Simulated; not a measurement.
# (110) slab of zincblende CdTe, 20.6 Å thick as cut, bare faces

Wanted: surface relaxation, gap and band-edge positions (PBEsol and HSE06).

Method: density functional theory, PAW datasets, plane waves.

## 1. The system as built

20 atoms (10 Cd, 10 Te); a = 4.589 Å, b = 6.489 Å, c = 33.649 Å, α = 90.00°, β = 90.00°, γ = 90.00°. All atoms were shaken off their sites by about 0.02 Å along each axis.

The runs, in order: (2) PBEsol relaxation at a 6×4×1 mesh, on 1 × NVIDIA GB300 Max-Q with 8 threads of Arm Neoverse-V2; (3) HSE06 single point at a 4×3×1 mesh, on 1 × NVIDIA GB300 Max-Q with 8 threads of Arm Neoverse-V2.

## 2. Relaxation of the positions (PBEsol)

Input file in.yaml:

```yaml
crystal:
  lattice:
    - [3.244638, -3.244638, 0.000000]
    - [0.000000, 0.000000, 6.489277]
    - [-23.793261, -23.793261, 0.000000]
  atoms:
    - { symbol: Cd, position: [0.999190, 0.994337, 0.740024] }
    - { symbol: Cd, position: [0.007115, 0.999284, 0.467338] }
    - { symbol: Cd, position: [0.998265, 0.005515, 0.192190] }
    - { symbol: Cd, position: [0.996109, 0.001674, 0.602171] }
    - { symbol: Cd, position: [0.997963, 0.996301, 0.328699] }
    - { symbol: Cd, position: [0.494938, 0.500787, 0.669481] }
    - { symbol: Cd, position: [0.507590, 0.498478, 0.397509] }
    - { symbol: Cd, position: [0.500742, 0.499627, 0.806691] }
    - { symbol: Cd, position: [0.491248, 0.495849, 0.534434] }
    - { symbol: Cd, position: [0.497653, 0.494201, 0.261984] }
    - { symbol: Te, position: [0.002009, 0.248874, 0.670562] }
    - { symbol: Te, position: [0.000466, 0.247905, 0.397088] }
    - { symbol: Te, position: [0.994927, 0.250559, 0.807631] }
    - { symbol: Te, position: [0.000544, 0.253143, 0.533623] }
    - { symbol: Te, position: [0.998192, 0.239844, 0.261617] }
    - { symbol: Te, position: [0.497841, 0.751746, 0.602232] }
    - { symbol: Te, position: [0.498631, 0.749438, 0.330114] }
    - { symbol: Te, position: [0.498413, 0.754022, 0.737892] }
    - { symbol: Te, position: [0.499325, 0.748109, 0.465335] }
    - { symbol: Te, position: [0.497720, 0.744724, 0.193567] }
kpoints:
  mp_grid: { grid: [6, 4, 1] }
hamiltonian:
  xc: pbesol
scf:
  occupations: { method: fermi_dirac, width: 0.01 }
relax:
  f_tol: 0.03
  max_steps: 80
  escape_saddle: false
  adjacent_minimum: "off"
output:
  forces: true
  eigenvalues: true
  populations: true
```

Launch:

```console
> dft run in.yaml --threads 8 --pin off --max-ram 118750MiB --runs-dir r --events-out ev --progress --plain --backend cuda --devices 0,
```

The log of the run:

```text
Pseudopotentials: kind: paw
Functional definition: PBEsol
  exchange = pbesol_x
  correlation = pbesol_c
concurrent solve slots: 7 of 8 are kept, ahead of what memory takes: no pass of the eigensolver takes more rounds on 7
Crystal: 20 atoms, lattice volume = 1001.951 Å³
Basis set: ecut = 420 eV, 19619 PW (Γ), exchange–correlation on 64×90×450 points (8 copies of the dense FFT grid, shifted against one another)
Bands: 216, of which v1, the nominal top of the filled ones, is band 180 counted from 1 (179 counted from 0)
Symmetry: 1 space group operations
Space group: P1 (ITA 1), of the structure as read, at distance tolerance 1.0e-4 Å
k-points: 14 of 24 (time reversal used)
Non-local potential: Cd, projectors of the file, l = 0: 3, l = 1: 2, l = 2: 2, l = 3: 1
Non-local potential: Te, projectors of the file, l = 0: 2, l = 1: 2, l = 2: 2, l = 3: 2
PAW form: soft (Blöchl's): semilocal exchange-correlation on the pseudo side does not see the compensation charge
PAW frozen core: Cd, regenerated for the run's functional, and the local potential with it (the file was generated under x = pbe(κ = 0.804, μ = 0.2195149727645171), c = pbe(β = 0.06672455060314922))
PAW frozen core: Te, regenerated for the run's functional, and the local potential with it (the file was generated under x = pbe(κ = 0.804, μ = 0.2195149727645171), c = pbe(β = 0.06672455060314922))
PAW one-centre angular grid: Cd, 590 points (default); XC on 64 Gauss nodes
PAW one-centre angular grid: Te, 590 points (default); XC on 64 Gauss nodes
Initial density: superposition of atomic densities (neutral atoms: chi_scale 0, normalization atom), corrected by the library's trained network
Initial wavefunctions: pseudopotential atomic-orbital guess
Functional: x = pbesol(κ = 0.804, μ = 0.12345679012345678), c = pbesol(β = 0.046)
SCF iter   1: F=—  HF=-150861.404617 eV  |F-HF|=—  |Δ(HF+E_count)|=         —  Δρ=3.14e-3  dr2=1.34e-1  ethr=1.77e-3  ⟨swp⟩=6.7  Hψ=11846  notcnv=0  defer=305
preconditioner: auto → Resta (q_TF=auto, 2.300 Å⁻¹)  ε∞=3.1  [insulator: Δε(μ)=0.637 eV  Ē_g=10.773 eV  σ=0.010 eV  W_gap=1.00  n_scr=202 (ndim 8)  ℏωp=15.7 eV  f_vac=0.386  D(μ)=0.00/eV (n_scr^D=0)  ε∞_Penn≈3.1  vacuum switching on, ρ_ref=8.4e-3 e/Å³]
SCF iter   2: F=—  HF=-150861.364866 eV  |F-HF|=—  |Δ(HF+E_count)|=   3.98e-2  Δρ=1.07e-3  dr2=1.96e-2  ethr=3.72e-5  ⟨swp⟩=2.6  Hψ=4840  notcnv=0  defer=430
SCF iter   3: F=—  HF=-150861.372946 eV  |F-HF|=—  |Δ(HF+E_count)|=   8.08e-3  Δρ=3.94e-4  dr2=3.99e-3  ethr=5.45e-6  ⟨swp⟩=3.1  Hψ=3972  notcnv=0  defer=430
SCF iter   4: F=—  HF=-150861.373490 eV  |F-HF|=—  |Δ(HF+E_count)|=   5.44e-4  Δρ=1.73e-4  dr2=1.24e-3  ethr=1.11e-6  ⟨swp⟩=2.0  Hψ=3216  notcnv=0  defer=430
SCF iter   5: F=—  HF=-150861.373703 eV  |F-HF|=—  |Δ(HF+E_count)|=   2.13e-4  Δρ=8.62e-5  dr2=1.91e-4  ethr=3.45e-7  ⟨swp⟩=2.0  Hψ=3285  notcnv=0  defer=430
SCF iter   6: F=-150861.373799 eV  HF=-150861.373782 eV  |F-HF|=1.71e-5  |Δ(HF+E_count)|=   7.87e-5  Δρ=3.20e-5  dr2=1.35e-5  ethr=6.25e-9  ⟨swp⟩=13.3  Hψ=17639  notcnv=0
SCF 1 converged in 6 iterations: F = -150861.373799 eV  dr2 = 1.35e-5
relax step   1: F+E_penalty+E_count = -150861.37379896 eV  Δ(F+E_penalty+E_count) = +0.000e0 eV  max|allowed force component| = 1.008e0 eV/Å  Δτ_max = 0.0000 Å  (6 SCF iters, dr2 threshold 2.25e-5 eV, accepted)
concurrent solve slots: 7 of 8 are kept, ahead of what memory takes: no pass of the eigensolver takes more rounds on 7
Initial density: handed on by an earlier stage of this run
Initial wavefunctions: those handed on with the density
iter 1 solved again at ethr=2.94e-5 eV; its pass at ethr=3.10e-3 eV (dr2=1.06e-1 eV) is discarded
SCF iter   1: F=—  HF=-150861.933178 eV  |F-HF|=—  |Δ(HF+E_count)|=         —  Δρ=2.11e-3  dr2=1.02e-1  ethr=2.94e-5  ⟨swp⟩=2.0  Hψ=10627  notcnv=0  defer=430
preconditioner: auto → Resta (q_TF=auto, 2.300 Å⁻¹)  ε∞=3.1  [insulator: Δε(μ)=0.804 eV  Ē_g=10.827 eV  σ=0.010 eV  W_gap=1.00  n_scr=202 (ndim 8)  ℏωp=15.7 eV  f_vac=0.380  D(μ)=0.00/eV (n_scr^D=0)  ε∞_Penn≈3.1  vacuum switching on, ρ_ref=8.5e-3 e/Å³]
SCF iter   2: F=—  HF=-150861.924498 eV  |F-HF|=—  |Δ(HF+E_count)|=   8.68e-3  Δρ=1.13e-3  dr2=1.75e-2  ethr=2.82e-5  ⟨swp⟩=3.7  Hψ=3892  notcnv=0  defer=430
SCF iter   3: F=—  HF=-150861.927135 eV  |F-HF|=—  |Δ(HF+E_count)|=   2.64e-3  Δρ=4.20e-4  dr2=6.67e-3  ethr=4.85e-6  ⟨swp⟩=2.6  Hψ=4718  notcnv=0  defer=430
SCF iter   4: F=—  HF=-150861.926899 eV  |F-HF|=—  |Δ(HF+E_count)|=   2.36e-4  Δρ=1.43e-4  dr2=6.51e-4  ethr=1.85e-6  ⟨swp⟩=2.4  Hψ=3133  notcnv=0  defer=430
SCF iter   5: F=—  HF=-150861.927014 eV  |F-HF|=—  |Δ(HF+E_count)|=   1.14e-4  Δρ=5.59e-5  dr2=9.30e-5  ethr=1.81e-7  ⟨swp⟩=2.0  Hψ=4302  notcnv=0  defer=430
SCF iter   6: F=-150861.927038 eV  HF=-150861.927036 eV  |F-HF|=1.24e-6  |Δ(HF+E_count)|=   2.25e-5  Δρ=2.55e-5  dr2=1.35e-5  ethr=1.76e-8  ⟨swp⟩=12.6  Hψ=14003  notcnv=0
SCF 2 converged in 6 iterations: F = -150861.927038 eV  dr2 = 1.35e-5
relax step   2: F+E_penalty+E_count = -150861.92703762 eV  Δ(F+E_penalty+E_count) = -5.532e-1 eV  max|allowed force component| = 4.278e-1 eV/Å  Δτ_max = 0.1948 Å  (6 SCF iters, dr2 threshold 6.35e-5 eV, accepted)
concurrent solve slots: 7 of 8 are kept, ahead of what memory takes: no pass of the eigensolver takes more rounds on 7
SCF iter   1: F=—  HF=-150862.219616 eV  |F-HF|=—  |Δ(HF+E_count)|=         —  Δρ=1.86e-3  dr2=5.28e-2  ethr=2.46e-4  ⟨swp⟩=6.0  Hψ=6776  notcnv=0  defer=378
preconditioner: auto → Resta (q_TF=auto, 2.300 Å⁻¹)  ε∞=3.1  [insulator: Δε(μ)=0.920 eV  Ē_g=10.845 eV  σ=0.010 eV  W_gap=1.00  n_scr=202 (ndim 8)  ℏωp=15.7 eV  f_vac=0.380  D(μ)=0.00/eV (n_scr^D=0)  ε∞_Penn≈3.1  vacuum switching on, ρ_ref=8.5e-3 e/Å³]
SCF iter   2: F=—  HF=-150862.213426 eV  |F-HF|=—  |Δ(HF+E_count)|=   6.19e-3  Δρ=1.02e-3  dr2=1.25e-2  ethr=1.47e-5  ⟨swp⟩=2.7  Hψ=4743  notcnv=0  defer=421
SCF iter   3: F=—  HF=-150862.219038 eV  |F-HF|=—  |Δ(HF+E_count)|=   5.61e-3  Δρ=2.16e-4  dr2=1.70e-3  ethr=3.48e-6  ⟨swp⟩=2.4  Hψ=3840  notcnv=0  defer=421
[... from here the SCF cycle lines were not kept, up to the last twenty ...]
relax step   3: F+E_penalty+E_count = -150862.22360108 eV  Δ(F+E_penalty+E_count) = -2.966e-1 eV  max|allowed force component| = 3.035e-1 eV/Å  Δτ_max = 0.1949 Å  (6 SCF iters, dr2 threshold 1.14e-5 eV, accepted)
concurrent solve slots: 7 of 8 are kept, ahead of what memory takes: no pass of the eigensolver takes more rounds on 7
preconditioner: auto → Resta (q_TF=auto, 2.300 Å⁻¹)  ε∞=3.1  [insulator: Δε(μ)=0.955 eV  Ē_g=10.853 eV  σ=0.010 eV  W_gap=1.00  n_scr=202 (ndim 8)  ℏωp=15.7 eV  f_vac=0.380  D(μ)=0.00/eV (n_scr^D=0)  ε∞_Penn≈3.1  vacuum switching on, ρ_ref=8.5e-3 e/Å³]
SCF iter   6: F=-150862.378460 eV  HF=-150862.378462 eV  |F-HF|=1.75e-6  |Δ(HF+E_count)|=   1.69e-5  Δρ=1.34e-5  dr2=5.40e-6  ethr=4.61e-9  ⟨swp⟩=12.6  Hψ=13739  notcnv=0
SCF 4 converged in 6 iterations: F = -150862.378460 eV  dr2 = 5.40e-6
relax step   4: F+E_penalty+E_count = -150862.37846014 eV  Δ(F+E_penalty+E_count) = -1.549e-1 eV  max|allowed force component| = 1.237e-1 eV/Å  Δτ_max = 0.1950 Å  (6 SCF iters, dr2 threshold 1.66e-5 eV, accepted)
concurrent solve slots: 7 of 8 are kept, ahead of what memory takes: no pass of the eigensolver takes more rounds on 7
SCF iter   1: F=—  HF=-150862.413368 eV  |F-HF|=—  |Δ(HF+E_count)|=         —  Δρ=1.62e-3  dr2=2.78e-2  ethr=1.11e-4  ⟨swp⟩=6.4  Hψ=9018  notcnv=0  defer=404
preconditioner: auto → Resta (q_TF=auto, 2.300 Å⁻¹)  ε∞=3.1  [insulator: Δε(μ)=0.988 eV  Ē_g=10.870 eV  σ=0.010 eV  W_gap=1.00  n_scr=202 (ndim 8)  ℏωp=15.7 eV  f_vac=0.382  D(μ)=0.00/eV (n_scr^D=0)  ε∞_Penn≈3.1  vacuum switching on, ρ_ref=8.6e-3 e/Å³]
SCF iter   2: F=—  HF=-150862.409367 eV  |F-HF|=—  |Δ(HF+E_count)|=   4.00e-3  Δρ=8.98e-4  dr2=8.07e-3  ethr=7.73e-6  ⟨swp⟩=2.0  Hψ=4536  notcnv=0  defer=419
SCF iter   3: F=—  HF=-150862.416038 eV  |F-HF|=—  |Δ(HF+E_count)|=   6.67e-3  Δρ=1.75e-4  dr2=1.91e-3  ethr=2.24e-6  ⟨swp⟩=2.4  Hψ=3858  notcnv=0  defer=419
SCF iter   4: F=—  HF=-150862.420314 eV  |F-HF|=—  |Δ(HF+E_count)|=   4.28e-3  Δρ=6.73e-5  dr2=2.92e-4  ethr=5.32e-7  ⟨swp⟩=2.0  Hψ=3352  notcnv=0  defer=419
SCF iter   5: F=—  HF=-150862.420338 eV  |F-HF|=—  |Δ(HF+E_count)|=   2.39e-5  Δρ=3.17e-5  dr2=1.61e-5  ethr=8.10e-8  ⟨swp⟩=2.0  Hψ=3645  notcnv=0  defer=419
SCF iter   6: F=—  HF=-150862.420349 eV  |F-HF|=—  |Δ(HF+E_count)|=   1.11e-5  Δρ=1.23e-5  dr2=3.92e-6  ethr=7.06e-10  ⟨swp⟩=13.3  Hψ=14336  notcnv=0
SCF iter   7: F=-150862.420350 eV  HF=-150862.420350 eV  |F-HF|=7.10e-8  |Δ(HF+E_count)|=   1.07e-6  Δρ=3.21e-6  dr2=1.89e-7  ethr=7.06e-10  ⟨swp⟩=6.2  Hψ=10821  notcnv=0
SCF 5 converged in 7 iterations: F = -150862.420350 eV  dr2 = 1.89e-7
relax step   5: F+E_penalty+E_count = -150862.42035019 eV  Δ(F+E_penalty+E_count) = -4.189e-2 eV  max|allowed force component| = 3.221e-2 eV/Å  Δτ_max = 0.1928 Å  (7 SCF iters, dr2 threshold 2.54e-6 eV, accepted)
concurrent solve slots: 7 of 8 are kept, ahead of what memory takes: no pass of the eigensolver takes more rounds on 7
SCF iter   1: F=—  HF=-150862.417184 eV  |F-HF|=—  |Δ(HF+E_count)|=         —  Δρ=4.45e-4  dr2=2.11e-3  ethr=3.82e-6  ⟨swp⟩=4.7  Hψ=5510  notcnv=0  defer=425
preconditioner: auto → Resta (q_TF=auto, 2.300 Å⁻¹)  ε∞=3.1  [insulator: Δε(μ)=0.988 eV  Ē_g=10.880 eV  σ=0.010 eV  W_gap=1.00  n_scr=202 (ndim 8)  ℏωp=15.7 eV  f_vac=0.382  D(μ)=0.00/eV (n_scr^D=0)  ε∞_Penn≈3.1  vacuum switching on, ρ_ref=8.6e-3 e/Å³]
SCF iter   2: F=—  HF=-150862.413022 eV  |F-HF|=—  |Δ(HF+E_count)|=   4.16e-3  Δρ=2.42e-4  dr2=4.81e-4  ethr=5.85e-7  ⟨swp⟩=2.0  Hψ=4017  notcnv=0  defer=425
SCF iter   3: F=—  HF=-150862.417816 eV  |F-HF|=—  |Δ(HF+E_count)|=   4.79e-3  Δρ=4.71e-5  dr2=1.44e-4  ethr=1.34e-7  ⟨swp⟩=2.0  Hψ=3780  notcnv=0  defer=425
SCF iter   4: F=—  HF=-150862.412873 eV  |F-HF|=—  |Δ(HF+E_count)|=   4.94e-3  Δρ=2.27e-5  dr2=1.19e-5  ethr=3.99e-8  ⟨swp⟩=2.0  Hψ=2977  notcnv=0  defer=425
SCF iter   5: F=—  HF=-150862.422292 eV  |F-HF|=—  |Δ(HF+E_count)|=   9.42e-3  Δρ=6.23e-6  dr2=9.77e-7  ethr=3.30e-9  ⟨swp⟩=2.0  Hψ=3700  notcnv=0  defer=425
SCF iter   6: F=-150862.422292 eV  HF=-150862.422292 eV  |F-HF|=3.46e-8  |Δ(HF+E_count)|=   1.42e-7  Δρ=2.62e-6  dr2=9.81e-8  ethr=2.78e-11  ⟨swp⟩=10.9  Hψ=14775  notcnv=0
SCF 6 converged in 6 iterations: F = -150862.422292 eV  dr2 = 9.81e-8
relax step   6: F+E_penalty+E_count = -150862.42229203 eV  Δ(F+E_penalty+E_count) = -1.942e-3 eV  max|allowed force component| = 6.889e-3 eV/Å  Δτ_max = 0.0271 Å  (6 SCF iters, accepted)
SCF converged after 6 iterations
Free energy (F): -150862.422292 eV
Harris-Foulkes:  -150862.422292 eV  (|F-HF|=3.46e-8)
Internal energy: -150862.422292 eV  (E = F + TS)
E sigma→0 (E₀):  -150862.422292 eV
Fermi energy:    3.782714 eV
--- Per-component energies (eV) ---
  E_band       = -9371.204722
  E_kinetic    = 6855.903612
  E_local      = -290409.670931  (includes V_loc(G=0)·N_el)
  E_nonlocal   = -2712.668487
  E_hartree    = 144673.309575
  E_xc         = -2984.229383
  E_vxc        = -3246.787881  (∫ρ·V_xc dr)
  E_paw        = -85988.690618  (= ΣΔE_a)
  E_vpaw       = -9204.533160  (= ΣTr[D̂ρ^β])
  E_aug_tail   = -0.001660  (compensation charges beyond the density's cutoff)
  E_ewald      = 79696.457852
  E_core_change = 7.167749  (= ΣΔE_core)
  E_smearing   = -0.000000  (= −TS)
  E_closure    = -0.000000  (closes the sum)
  Σ components = -150862.422292   (vs F -150862.422292, Δ=0.00e0)
--- Forces (eV/Å), atoms counted from 1 ---
  atom   1  Cd     0.00036798     0.00147718    -0.00688926
  atom   2  Cd    -0.00238920    -0.00114407     0.00174697
  atom   3  Cd    -0.00023716    -0.00034181    -0.00046277
  atom   4  Cd     0.00056329    -0.00005118     0.00038903
  atom   5  Cd    -0.00407117    -0.00424295    -0.00191467
  atom   6  Cd     0.00359117     0.00375482    -0.00288913
  atom   7  Cd    -0.00092881     0.00043330     0.00099886
  atom   8  Cd     0.00012295    -0.00016740    -0.00168833
  atom   9  Cd     0.00222322     0.00129242     0.00149640
  atom  10  Cd    -0.00062024    -0.00092205    -0.00673592
  atom  11  Te    -0.00179909    -0.00207592     0.00193239
  atom  12  Te    -0.00142721    -0.00142452    -0.00028441
  atom  13  Te    -0.00138552    -0.00170056     0.00250753
  atom  14  Te     0.00005960    -0.00002756     0.00014866
  atom  15  Te    -0.00102209    -0.00123363     0.00284093
  atom  16  Te     0.00122835     0.00148728     0.00003368
  atom  17  Te     0.00334380     0.00337513     0.00194341
  atom  18  Te     0.00137412     0.00050656     0.00249420
  atom  19  Te    -0.00009474    -0.00002497     0.00097170
  atom  20  Te     0.00109932     0.00102957     0.00334835
  max |Σ_I F_I| component: 1.24e-5 eV/Å
--- Band table (eV; the first three rows and the last of 14) ---
  k-point 0: bands = [... 168 lower levels ..., "2.0665", "2.2039", "2.3782", "2.5790", "2.6833", "2.8338", "2.9402", "3.0847", "3.1257", "3.1891", "3.2366", "3.2876", "4.2778", "4.8431", "5.3277", "5.6650", "5.8241", "5.8563", "6.0280", "6.0377", "6.1342", "6.2935", "6.3015", "6.5462", ... 24 higher levels ...]
  k-point 1: bands = [... 168 lower levels ..., "2.1889", "2.2921", "2.4334", "2.5702", "2.6503", "2.7693", "2.8063", "2.8935", "2.9318", "2.9342", "2.9410", "2.9720", "5.1833", "5.1916", "5.2543", "5.3269", "5.5083", "5.6606", "5.9127", "5.9702", "6.1198", "6.1303", "6.3083", "6.6703", ... 24 higher levels ...]
  k-point 2: bands = [... 168 lower levels ..., "2.3146", "2.3152", "2.3967", "2.3968", "2.4541", "2.4558", "2.4846", "2.4851", "2.5724", "2.5726", "2.6387", "2.6392", "5.1071", "5.1110", "5.3430", "5.3458", "5.6717", "5.6744", "5.9813", "5.9831", "6.1873", "6.1881", "6.6208", "6.6211", ... 24 higher levels ...]
  k-point 13: bands = [... 168 lower levels ..., "1.6398", "1.6400", "1.9437", "1.9439", "2.0492", "2.0494", "2.3233", "2.3240", "2.4208", "2.4221", "2.5921", "2.5929", "5.2144", "5.2148", "5.7273", "5.7274", "6.3819", "6.3823", "6.7272", "6.7275", "6.9901", "6.9906", "7.3689", "7.3689", ... 24 higher levels ...]
--- Relaxed structure (6 steps of the walk, 6 accepted, 0 SCFs on fresh bases) ---
  F+E_penalty+E_count = -150862.42229203 eV   max|allowed force component| = 6.889e-3 eV/Å
  atoms:
    - { symbol: Cd, position: [0.9985972025919683, 1.0150237434682938, 0.7426451055386285] }
    - { symbol: Cd, position: [-0.0005637158511824225, 1.0058534007097109, 0.46671007313484136] }
[... 18 atoms left out; the next input holds them all, rounded ...]
--- Löwdin populations: 20 sites ---
  site symbol       q [e]
     0     Cd     18.8801
     1     Cd     18.8659
     2     Cd     18.9304
     3     Cd     18.8666
     4     Cd     18.8704
     5     Cd     18.8705
     6     Cd     18.8665
     7     Cd     18.9304
     8     Cd     18.8658
     9     Cd     18.8801
    10     Te     16.9160
    11     Te     16.9111
    12     Te     16.8237
    13     Te     16.9121
    14     Te     16.9128
    15     Te     16.9111
    16     Te     16.9160
    17     Te     16.9128
    18     Te     16.9121
    19     Te     16.8237
  spilling = 0.006172 (of n_electrons = 360.000000)
```

Run time: 20 s. Hardware: 1 × NVIDIA GB300 Max-Q with 8 threads of Arm Neoverse-V2, shared host; peak host memory 2.6 GiB.

Step by step:

| accepted step | energy change (eV) | largest force component (eV/Å) | SCF cycles |
| --- | --- | --- | --- |
| 1 | 0.000 | 1.008 | 6 |
| 2 | -0.553 | 0.428 | 6 |
| 3 | -0.850 | 0.303 | 6 |
| 4 | -1.005 | 0.124 | 6 |
| 5 | -1.047 | 0.032 | 7 |
| 6 | -1.049 | 0.007 | 6 |

Largest shifts, less the median shift:

| atom | shift (Å) | dx | dy | dz |
| --- | --- | --- | --- | --- |
| Cd3 | 0.807 | -0.438 | -0.451 | -0.506 |
| Cd8 | 0.755 | 0.420 | 0.428 | -0.459 |
| Te20 | 0.262 | 0.179 | 0.162 | -0.101 |
| Te13 | 0.233 | -0.121 | -0.151 | -0.130 |
| Cd10 | 0.180 | 0.121 | 0.104 | 0.085 |
| Cd1 | 0.124 | -0.057 | -0.061 | 0.091 |
| Te15 | 0.111 | -0.027 | -0.040 | 0.100 |
| Cd5 | 0.077 | -0.044 | -0.060 | 0.022 |

Bonds in the relaxed cell, counted within a distance cut:

| pair | count | mean (Å) | spread (Å) | least | most |
| --- | --- | --- | --- | --- | --- |
| Cd–Te | 38 | 2.805 | 0.024 | 2.756 | 2.846 |

Top filled level 3.288 eV, lowest empty level 4.278 eV: 0.99 eV apart at a 6×4×1 mesh.

The top filled level lies 5.23 eV and the lowest empty level 4.24 eV below the vacuum level.

## 3. HSE06 single point

Input file in.yaml:

```yaml
crystal:
  lattice:
    - [3.244638, -3.244638, 0.000000]
    - [0.000000, 0.000000, 6.489277]
    - [-23.793261, -23.793261, 0.000000]
  atoms:
    - { symbol: Cd, position: [0.998597, 0.015024, 0.742645] }
    - { symbol: Cd, position: [0.999436, 0.005853, 0.466710] }
    - { symbol: Cd, position: [0.999051, 0.934182, 0.211006] }
    - { symbol: Cd, position: [0.998709, 0.008010, 0.603469] }
    - { symbol: Cd, position: [0.999243, 0.006266, 0.331011] }
    - { symbol: Cd, position: [0.498621, 0.507196, 0.669000] }
    - { symbol: Cd, position: [0.499549, 0.507320, 0.396585] }
    - { symbol: Cd, position: [0.498379, 0.435515, 0.788996] }
    - { symbol: Cd, position: [0.498818, 0.506073, 0.533333] }
    - { symbol: Cd, position: [0.499064, 0.513898, 0.257405] }
    - { symbol: Te, position: [0.998617, 0.255519, 0.671935] }
    - { symbol: Te, position: [0.999496, 0.257195, 0.398600] }
    - { symbol: Te, position: [0.998392, 0.237142, 0.813475] }
    - { symbol: Te, position: [0.998863, 0.256172, 0.534768] }
    - { symbol: Te, position: [0.999077, 0.261845, 0.263148] }
    - { symbol: Te, position: [0.498728, 0.757838, 0.601392] }
    - { symbol: Te, position: [0.499251, 0.754607, 0.328096] }
    - { symbol: Te, position: [0.498553, 0.763031, 0.736837] }
    - { symbol: Te, position: [0.499383, 0.755950, 0.465231] }
    - { symbol: Te, position: [0.499054, 0.735781, 0.186540] }
kpoints:
  mp_grid: { grid: [4, 3, 1] }
hamiltonian:
  xc: hse06
scf:
  occupations: { method: fermi_dirac, width: 0.01 }
output:
  forces: true
  eigenvalues: true
  populations: true
  eigenstates: { kpoints: [[0, 0, 0]], e_range: [-4.0, 4.0], localisation: true }
```

Launch:

```console
> dft run in.yaml --threads 8 --pin off --max-ram 118750MiB --runs-dir r --events-out ev --progress --plain --backend cuda --devices 0,
```

Only the run's report was kept, not its log:

```csv
item,value
plane waves,19619
k points,7
bands,216
electrons,360
SCF iterations,25
outer exchange loops,3
free energy (eV),-152435.3401
E at zero smearing (eV),-152435.3401
Fermi energy (eV),3.833
largest force (eV/Å),0.151 on atom 13
```

Wall time 56 s (1 × NVIDIA GB300 Max-Q with 8 threads of Arm Neoverse-V2, shared host); peak host memory 5.7 GiB.

Top filled level 2.889 eV, lowest empty level 4.776 eV: 1.89 eV apart at a 4×3×1 mesh.

The largest force by HSE06 is 0.15 eV/Å, on Te13: the geometry is not this level's minimum.

Planar mean of the electrostatic potential energy along c, from the vacuum level:

| z (Å) | v (eV) |
| --- | --- |
| 0.00 | 0.00 |
| 0.60 | 0.00 |
| 1.20 | 0.00 |
| 1.65 | 0.00 |
| 2.24 | 0.00 |
| 2.84 | 0.00 |
| 3.44 | -0.01 |
| 4.04 | -0.05 |
| 4.49 | -0.18 |
| 5.08 | -0.95 |
| 5.68 | -3.34 |
| 6.28 | -3.45 |
| 6.88 | -6.92 |
| 7.33 | -5.88 |
| 7.93 | -6.19 |
| 8.52 | -6.97 |
| 9.12 | -5.81 |
| 9.72 | -4.21 |
| 10.17 | -4.34 |
| 10.77 | -5.90 |
| 11.37 | -6.43 |
| 11.96 | -4.61 |
| 12.56 | -5.03 |
| 13.01 | -6.51 |
| 13.61 | -5.90 |
| 14.21 | -4.92 |
| 14.81 | -4.63 |
| 15.40 | -6.01 |
| 15.85 | -6.09 |
| 16.45 | -5.32 |
| 17.05 | -4.32 |
| 17.65 | -6.38 |
| 18.10 | -5.82 |
| 18.69 | -5.52 |
| 19.29 | -4.04 |
| 19.89 | -6.10 |
| 20.49 | -6.25 |
| 20.94 | -5.96 |
| 21.54 | -3.78 |
| 22.13 | -6.60 |
| 22.73 | -5.73 |
| 23.33 | -5.21 |
| 23.78 | -3.65 |
| 24.38 | -5.83 |
| 24.97 | -6.42 |
| 25.57 | -6.84 |
| 26.17 | -5.48 |
| 26.62 | -6.94 |
| 27.22 | -4.30 |
| 27.82 | -3.35 |
| 28.41 | -1.48 |
| 29.01 | -0.27 |
| 29.46 | -0.08 |
| 30.06 | -0.01 |
| 30.66 | 0.00 |
| 31.26 | 0.00 |
| 31.85 | 0.00 |
| 32.30 | 0.00 |
| 32.90 | 0.00 |
| 33.50 | 0.00 |

The top filled level lies 5.72 eV and the lowest empty level 3.84 eV below the vacuum level.

## 4. Outcome

| level | time | k points | top filled to lowest empty (eV) | top filled below vacuum (eV) |
| --- | --- | --- | --- | --- |
| PBEsol, relaxation | 20 s (GPU) | 6×4×1 | 0.99 | 5.23 |
| HSE06 | 56 s (GPU) | 4×3×1 | 1.89 | 5.72 |

```
     quantity                             value
   relaxation  6 recorded steps, 1.05 eV gained
largest shift                      0.81 Å (Cd3)
   mean bonds                     Cd–Te 2.805 Å
```

**In words.** Relaxation gains 1.05 eV, with shifts up to 0.81 Å (Cd3). The relaxation ran on other k points, so part of any difference from the later rows can come from the mesh. No spin–orbit coupling is included; with elements this heavy it would shift the edges.
